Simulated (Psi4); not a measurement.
# A workflow on CH3K (SMILES [CH3][K])

Wanted: a structure relaxation (singlet CH3K, r2SCAN/6-31G**), then a single-point energy (doublet CH3K+, U-r2SCAN/6-31G**), then a structure relaxation (doublet CH3K+, U-r2SCAN/6-31G**), then a single-point energy (singlet CH3K, r2SCAN/6-31G**) of CH3K. 

Program for the calculation: Psi4 1.11.

**1. The molecule**

CH3K: 5 atoms, total charge 0, spin state singlet. As SMILES, `[CH3][K]`. All atoms were displaced at random from a relaxed shape. The run starts from this shape.

Bond lengths: C1–K2 2.720 Å, C1–H3 1.007 Å, C1–H4 1.124 Å, C1–H5 1.086 Å. Angles: K2–C1–H3 111.0°, K2–C1–H4 108.3°, K2–C1–H5 108.2°, H3–C1–H4 118.6°, H3–C1–H5 106.0°, H4–C1–H5 104.1°.

**2. A structure relaxation at r2SCAN/6-31G(d,p) (density fitting, Cartesian functions) (run 1)**

calc.py reads:

```python
import psi4

psi4.set_memory('1600 MB')
psi4.set_num_threads(1)
psi4.core.set_output_file('psi4.out', False)

molecule = psi4.geometry("""
0 1
C
K 1 2.720393
H 1 1.006945 2 111.01252
H 1 1.123727 3 118.55933 2 126.37257
H 1 1.086486 3 105.97451 4 116.3424
""")

psi4.set_options({
    'basis': '6-31G**',
})

e = psi4.optimize("R2SCAN", molecule=molecule)
print('E =', round(e, 9))
print(molecule.to_string(dtype='xyz', units='Angstrom'))
```

The run is started by

```sh
python calc.py
```

psi4.out:

```text
[...]
  Running in c1 symmetry.
[...]
  Nuclear repulsion =   41.309456722918647
[...]
  Multiplicity = 1
[...]
  Nalpha       = 14
  Nbeta        = 14
[...]
    Number of basis functions: 53
[...]
   @DF-RKS iter   1:  -639.28165599993838   -1.23540e-01   1.54572e-02 DIIS/ADIIS
[...]
   @DF-RKS iter   7:  -639.68242004508329   -7.95808e-13   5.43979e-09 DIIS
[...]
  @DF-RKS Final Energy:  -639.68242004508329
   => Energetics <=
    Nuclear Repulsion Energy =             40.8753321381208679
    One-Electron Energy =                -959.3064849353869477
    Two-Electron Energy =                 318.6952278966165863
    DFT Exchange-Correlation Energy =     -39.9464951444338681
    Empirical Dispersion Energy =           0.0000000000000000
    VV10 Nonlocal Energy =                  0.0000000000000000
    Total Energy =                       -639.6824200450832905
[...]
 Multipole Moments:
 ------------------------------------------------------------------------------------
     Multipole            Electronic (a.u.)      Nuclear  (a.u.)        Total (a.u.)
 ------------------------------------------------------------------------------------
 L = 1.  Multiply by 2.5417464519 to convert [e a0] to [Debye]
 Dipole X            :          0.0004755           -0.0035475           -0.0030720
 Dipole Y            :          0.0006804           -0.0028862           -0.0022058
 Dipole Z            :          9.8652925           -7.3088328            2.5564597
 Magnitude           :                                                    2.5564625
[...]
  -Total Gradient:
     Atom            X                  Y                   Z
    ------   -----------------  -----------------  -----------------
       1        0.000121690960     0.000112562550     0.000098187671
       2       -0.000016181097    -0.000011790241     0.000099583598
       3       -0.000048084188    -0.000023080422     0.000105277955
       4        0.000004269887    -0.000024375974     0.000094686228
       5       -0.000054898535    -0.000051431953     0.000099218013
[...]
    Final optimized geometry and variables:
    Molecular point group: c1
    Full point group: C1
    Geometry (in Angstrom), charge = 0, multiplicity = 1:
    C
    K             1    2.724273
    H             1    1.099040      2  111.589022
    H             1    1.099213      3  107.382309      2  122.213377
    H             1    1.099065      3  107.442396      4  115.214030
[...]
```

The script printed:

```text
Some dependencies such as QCElemental have not yet finished migration to pydantic v2. If issues are encountered please downgrade pydantic or upgrade QCElemental as appropriate
	Previous geometry is closer to target in internal coordinates, so using that one.

	Best geometry has RMS(Delta(q)) = 1.92e-06

	Energy has increased in a minimization.
	Energy ratio indicates iffy step.
	Intrafrag trust radius decreased to   0.25.
Optimizer: Optimization complete!
E = -639.682420045
5
0 1 CH3K
C                     0.000073422073     0.000059734857    -1.943629910668
K                     0.000073422073     0.000059734857     0.780642640237
H                     0.000073422073     1.021998606868    -2.348017652932
H                    -0.887465576472    -0.511045363246    -2.342774369044
H                     0.883679346244    -0.513973916490    -2.347306407931
```

It took 36 s on 1 thread of Intel Xeon 6975P-C (Granite Rapids), shared host; peak memory 0.62 GiB.

Step by step:

```
step  energy from the first frame kept (eV)  largest force (eV/Å)
   0                                 0.0000                4.4548
   1                                -0.2108                0.8071
   2                                -0.2294                0.3664
   3                                -0.2337                0.1817
   4                                -0.2353                0.1430
   5                                -0.2375                0.0431
   6                                -0.2378                0.0485
   7                                -0.2380                0.0468
   8                                -0.2381                0.0282
   9                                -0.2382                0.0165
  10                                -0.2382                0.0099
```

After the run. Bond lengths: C1–K2 2.724 Å, C1–H3 1.099 Å, C1–H4 1.099 Å, C1–H5 1.099 Å. Angles: K2–C1–H3 111.6°, K2–C1–H4 111.3°, K2–C1–H5 111.5°, H3–C1–H4 107.4°, H3–C1–H5 107.4°, H4–C1–H5 107.4°.

**3. The doublet cation: the energy at U-r2SCAN/6-31G(d,p) (density fitting, Cartesian functions) (run 2)**

calc.in reads:

```
memory 1600 mb

molecule mol {
  1 2
  C     -0.298136     0.067374    -0.114749
  K      2.071795    -0.788780     0.920669
  H     -1.123887    -0.070503     0.597299
  H     -0.557154    -0.485207    -1.028988
  H     -0.262731     1.134460    -0.375554
  units angstrom
}

set basis 6-31G**
set reference uks

result, w = energy('r2scan', return_wfn=True)
```

The run is started by

```sh
psi4 -n 1 calc.in calc.out
```

calc.out:

```text
[...]
  Running in c1 symmetry.
[...]
  Nuclear repulsion =   40.875330802808591
[...]
  Multiplicity = 2
[...]
  Nalpha       = 14
  Nbeta        = 13
[...]
    Number of basis functions: 53
[...]
   @DF-UKS iter   1:  -639.39095845220447   -2.43365e-01   7.98799e-03 DIIS/ADIIS
[...]
   @DF-UKS iter   7:  -639.48842769315161   -1.52096e-07   6.15881e-07 DIIS
[...]
   @S^2 Observed:                7.538386213E-01
[...]
    Orbital Energies [Eh]
    ---------------------
    Alpha Occupied:
       1A   -129.616280     2A    -13.315709     3A    -10.641216
       4A    -10.641216     5A    -10.641144     6A    -10.239183
       7A     -1.547863     8A     -0.924023     9A     -0.922512
      10A     -0.922511    11A     -0.832620    12A     -0.540501
      13A     -0.540351    14A     -0.441783
    Alpha Virtual:
      15A     -0.170716    16A     -0.108680    17A     -0.108661
      18A     -0.107870    19A     -0.051774    20A     -0.037353
      21A     -0.037307    22A     -0.029794    23A      0.001672
      24A      0.001832    25A      0.030403    26A      0.088118
[...]
  @DF-UKS Final Energy:  -639.48842769315161
   => Energetics <=
    Nuclear Repulsion Energy =             40.8753308028085911
    One-Electron Energy =                -952.4873502091115824
    Two-Electron Energy =                 311.8703302101793042
    DFT Exchange-Correlation Energy =     -39.7467384970278630
    Empirical Dispersion Energy =           0.0000000000000000
    VV10 Nonlocal Energy =                  0.0000000000000000
    Total Energy =                       -639.4884276931516069
[...]
 Multipole Moments:
 ------------------------------------------------------------------------------------
     Multipole            Electronic (a.u.)      Nuclear  (a.u.)        Total (a.u.)
 ------------------------------------------------------------------------------------
 L = 1.  Multiply by 2.5417464519 to convert [e a0] to [Debye]
 Dipole X            :          7.0948454           -6.3574410            0.7374044
 Dipole Y            :         -2.5612842            2.2944490           -0.2668352
 Dipole Z            :          3.1029831           -2.7816398            0.3213433
 Magnitude           :                                                    0.8474833
[...]
```

It took 4.8 s on 1 thread of Intel Xeon 6975P-C (Granite Rapids), shared host; peak memory 0.59 GiB.

**4. The doublet cation: a geometry optimisation at U-r2SCAN/6-31G(d,p) (density fitting, Cartesian functions) (run 3)**

calc.dat reads:

```
memory 1.6 GB

molecule {
  1 2
  C
  K 1 2.724273
  H 1 1.099039 2 111.58902
  H 1 1.099213 3 107.38235 2 122.21345
  H 1 1.099066 3 107.44235 4 115.21401
  symmetry c1
}

set globals {
  basis 6-31G**
  reference uks
}

result = opt("r2scan")
```

The run is started by

```sh
psi4 -i calc.dat -o calc.out -n 1
```

calc.out:

```text
[...]
  Running in c1 symmetry.
[...]
  Nuclear repulsion =   40.875329325159527
[...]
  Multiplicity = 2
[...]
  Nalpha       = 14
  Nbeta        = 13
[...]
    Number of basis functions: 53
[...]
   @DF-UKS iter   1:  -639.39188269439182   -2.42230e-01   7.95229e-03 ADIIS/DIIS
[...]
   @DF-UKS iter   6:  -639.50399301569064   -1.36424e-12   2.97457e-09 DIIS
[...]
   @S^2 Observed:                7.549634265E-01
[...]
  @DF-UKS Final Energy:  -639.50399301569064
   => Energetics <=
    Nuclear Repulsion Energy =             37.7879279687336762
    One-Electron Energy =                -946.3304756481306867
    Two-Electron Energy =                 308.7835058699031379
    DFT Exchange-Correlation Energy =     -39.7449512061968022
    Empirical Dispersion Energy =           0.0000000000000000
    VV10 Nonlocal Energy =                  0.0000000000000000
    Total Energy =                       -639.5039930156906394
[...]
 Multipole Moments:
 ------------------------------------------------------------------------------------
     Multipole            Electronic (a.u.)      Nuclear  (a.u.)        Total (a.u.)
 ------------------------------------------------------------------------------------
 L = 1.  Multiply by 2.5417464519 to convert [e a0] to [Debye]
 Dipole X            :          0.0005047           -0.0005683           -0.0000635
 Dipole Y            :          0.0003483           -0.0003828           -0.0000345
 Dipole Z            :          8.6740471           -7.4591015            1.2149456
 Magnitude           :                                                    1.2149456
[...]
  -Total Gradient:
     Atom            X                  Y                   Z
    ------   -----------------  -----------------  -----------------
       1        0.000007997382     0.000013117687    -0.000000662598
       2       -0.000003690379    -0.000001976001    -0.000000281305
       3       -0.000001512955     0.000003020920    -0.000056200054
       4        0.000000891548    -0.000002703150    -0.000052312312
       5        0.000002306842     0.000005040449    -0.000060323240
[...]
    Final optimized geometry and variables:
    Molecular point group: c1
    Full point group: C1
    Geometry (in Angstrom), charge = 1, multiplicity = 2:
    C
    K             1    3.119293
    H             1    1.085526      2   96.657624
    H             1    1.085545      3  118.702981      2  101.143729
    H             1    1.085528      3  118.697073      4  157.506446
    Psi4 run time: 0:00:40.21
[...]
```

On the terminal:

```text
Optimizer: Optimization complete!
```

Wall time 41 s (1 thread of Intel Xeon 6975P-C (Granite Rapids), shared host); peak memory 0.62 GiB.

Steps, from the record of the run:

```
step  energy from the first frame kept (eV)  largest force (eV/Å)
   0                                 0.0000                3.2276
   1                                -0.1703                2.3391
   2                                -0.3376                1.1984
   3                                -0.3981                0.5880
   4                                -0.4174                0.2549
   5                                -0.4224                0.0830
   6                                -0.4232                0.0279
   7                                -0.4234                0.0123
   8                                -0.4236                0.0067
   9                                -0.4236                0.0031
```

After the run. Bond lengths: C1–K2 3.119 Å, C1–H3 1.086 Å, C1–H4 1.086 Å, C1–H5 1.086 Å. Angles: K2–C1–H3 96.7°, K2–C1–H4 96.5°, K2–C1–H5 96.6°, H3–C1–H4 118.7°, H3–C1–H5 118.7°, H4–C1–H5 118.7°.

**5. A single-point energy at r2SCAN/6-31G(d,p) (density fitting, Cartesian functions) (run 4)**

calc.inp reads:

```
memory 1600 MB

molecule m {
  0 1
  C     -0.559668     0.161816    -0.229084
  K      2.153903    -0.818480     0.956469
  H     -1.169208    -0.078185     0.636495
  H     -0.572692    -0.513095    -1.079221
  H     -0.262268     1.193764    -0.387224
  symmetry c1
}


e_tot = energy("r2scan/6-31G**")
```

The run is started by

```sh
psi4 -i calc.inp -o calc.out -n 1
```

calc.out:

```text
[...]
  Running in c1 symmetry.
[...]
  Nuclear repulsion =   37.787932132677668
[...]
  Multiplicity = 1
[...]
  Nalpha       = 14
  Nbeta        = 14
[...]
    Number of basis functions: 53
[...]
   @DF-RKS iter   1:  -639.27402880708837   -1.45548e-01   1.51035e-02 DIIS/ADIIS
[...]
   @DF-RKS iter  11:  -639.67132484430169   -7.11987e-09   4.95189e-07 DIIS
[...]
    Orbital Energies [Eh]
    ---------------------
    Doubly Occupied:
       1A   -129.405313     2A    -13.105545     3A    -10.431054
       4A    -10.431054     5A    -10.430558     6A     -9.960378
       7A     -1.339176     8A     -0.716348     9A     -0.716347
      10A     -0.709506    11A     -0.550991    12A     -0.301154
      13A     -0.301128    14A     -0.096331
[...]
  @DF-RKS Final Energy:  -639.67132484430169
   => Energetics <=
    Nuclear Repulsion Energy =             37.7879321326776676
    One-Electron Energy =                -952.5971845848506518
    Two-Electron Energy =                 315.0368207061954422
    DFT Exchange-Correlation Energy =     -39.8988930983239882
    Empirical Dispersion Energy =           0.0000000000000000
    VV10 Nonlocal Energy =                  0.0000000000000000
    Total Energy =                       -639.6713248443016937
[...]
 Multipole Moments:
 ------------------------------------------------------------------------------------
     Multipole            Electronic (a.u.)      Nuclear  (a.u.)        Total (a.u.)
 ------------------------------------------------------------------------------------
 L = 1.  Multiply by 2.5417464519 to convert [e a0] to [Debye]
 Dipole X            :          8.5246804           -6.4888248            2.0358556
 Dipole Y            :         -3.0807446            2.3437427           -0.7370019
 Dipole Z            :          3.7230741           -2.8355252            0.8875489
 Magnitude           :                                                    2.3400049
[...]
```

Wall time 4.8 s (1 thread of Intel Xeon 6975P-C (Granite Rapids), shared host); peak memory 0.59 GiB.

**6. Outcome**

| quantity | value |
| --- | --- |
| run 1, r2SCAN/6-31G**: total energy at the end | -639.68242 Eh |
| run 1, r2SCAN/6-31G**: dipole moment | 6.50 D |
| run 1, r2SCAN/6-31G**: HOMO energy | -2.73 eV |
| run 1, r2SCAN/6-31G**: LUMO energy | -1.25 eV |
| run 1, r2SCAN/6-31G**: HOMO–LUMO gap | 1.48 eV |
| doublet cation, run 2: total energy | -639.48843 Eh |
| doublet cation, run 2: HOMO energy (highest over α and β) | -12.02 eV |
| doublet cation, run 2: LUMO energy (lowest over α and β) | -8.07 eV |
| doublet cation, run 2: ⟨S²⟩ | 0.754 |
| doublet cation, run 3: total energy at the end | -639.50399 Eh |
| doublet cation, run 3: HOMO energy (highest over α and β) | -10.63 eV |
| doublet cation, run 3: LUMO energy (lowest over α and β) | -6.91 eV |
| doublet cation, run 3: ⟨S²⟩ | 0.755 |
| run 4, r2SCAN/6-31G**: total energy | -639.67132 Eh |
| run 4, r2SCAN/6-31G**: dipole moment | 5.95 D |
| run 4, r2SCAN/6-31G**: HOMO energy | -2.62 eV |
| run 4, r2SCAN/6-31G**: LUMO energy | -1.53 eV |
| run 4, r2SCAN/6-31G**: HOMO–LUMO gap | 1.09 eV |
| adiabatic ionisation energy (to the doublet cation, no zero-point term) | 4.855 eV |

**Reading.** The adiabatic ionisation energy (to the doublet cation, no zero-point term) is 4.86 eV (468 kJ/mol). The optimisation (run 1, r2SCAN/6-31G**) took 11 steps and changed the energy by -0.238 eV. The optimisation (doublet cation, run 3) took 10 steps and changed the energy by -0.424 eV.
